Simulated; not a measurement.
# AlP: the cost of one run

Program: an electronic-structure code. Level of theory: DFT PBE, scalar-relativistic, plane waves, PAW. These are calculated values, not measurements.

### Step 1. Starting point

The structure is hexagonal, space group P6_222 (No. 180). Conventional cell: a = 3.851 Å, b = 3.851 Å, c = 8.688 Å, α = 90.00°, β = 90.00°, γ = 120.00°. Al (site symmetry 222) is surrounded by 4 P at 2.41 Å. Around P (site symmetry 222) lie 4 Al at 2.41 Å.

As a file:

```cif
data_structure
_symmetry_space_group_name_H-M 'P6_222'
_symmetry_Int_Tables_number 180
_cell_length_a 3.8507
_cell_length_b 3.8507
_cell_length_c 8.6880
_cell_angle_alpha 90.000
_cell_angle_beta 90.000
_cell_angle_gamma 120.000
_cell_volume 111.56
loop_
_atom_site_label
_atom_site_type_symbol
_atom_site_symmetry_multiplicity
_atom_site_Wyckoff_symbol
_atom_site_fract_x
_atom_site_fract_y
_atom_site_fract_z
_atom_site_occupancy
Al1 Al 3 d 0.00000 0.50000 0.16667 1
P1 P 3 c 0.50000 0.50000 0.33333 1
```

It is the end of an earlier relaxation with the same method, starting from a generated guess, and another structure or a mixture of phases may lie lower. At a tolerance of 0.02 Å it has space group P6_222 (No. 180); it has 18.59 Å³/atom, an uncorrected energy of -0.42 eV/atom over the elements.

### Step 2. Electronic structure at the relaxed geometry

Contents of input.yaml:

```yaml
crystal:
  lattice:
    - [3.8506644673, 0.0, 0.0]
    - [-1.9253322337, 3.3347732501, 0.0]
    - [0.0, 0.0, 8.6879811423]
  atoms:
    - { symbol: Al, position: [0.0, 0.5, 0.1666666667] }
    - { symbol: Al, position: [0.5, 0.5, 0.8333333333] }
    - { symbol: Al, position: [0.5, 0.0, 0.5] }
    - { symbol: P, position: [0.5, 0.5, 0.3333333333] }
    - { symbol: P, position: [0.5, 0.0, 0.0] }
    - { symbol: P, position: [0.0, 0.5, 0.6666666667] }
basis:
  ecutwfc: 420
kpoints:
  mp_grid: { grid: [12, 12, 4] }
  band_path:
    path:
      - [[0.0, 0.0, 0.0], [0.5, 0.0, 0.0], [0.33333333, 0.33333333, 0.0], [0.0, 0.0, 0.0], [0.0, 0.0, 0.5], [0.5, 0.0, 0.5], [0.33333333, 0.33333333, 0.5], [0.0, 0.0, 0.5]]
      - [[0.5, 0.0, 0.5], [0.5, 0.0, 0.0]]
      - [[0.33333333, 0.33333333, 0.5], [0.33333333, 0.33333333, 0.0]]
    npoints: 14
hamiltonian:
  xc: pbe
scf:
  occupations: { method: gaussian, width: 0.02 }
  n_extra_bands: 15
output:
  forces: true
  stress: true
  eigenvalues: true
  populations: true
  dos: { projected: true, de: 0.02, nscf_kmesh: { grid: [18, 18, 6] } }
  bader: true
  write_density: true
  write_potential: true
  elf: true
  volumetric_format: npy
```

The run is started by

```bash
dft run input.yaml --threads 1 --pin off --max-ram 2048MiB --backend cpu --events-out ev --progress --plain --runs-dir out
```

What time and memory should one allow on 1 thread of AMD EPYC 7R43 (Zen 3), shared host?

About 2.7 min, with a peak of 0.54 GiB.
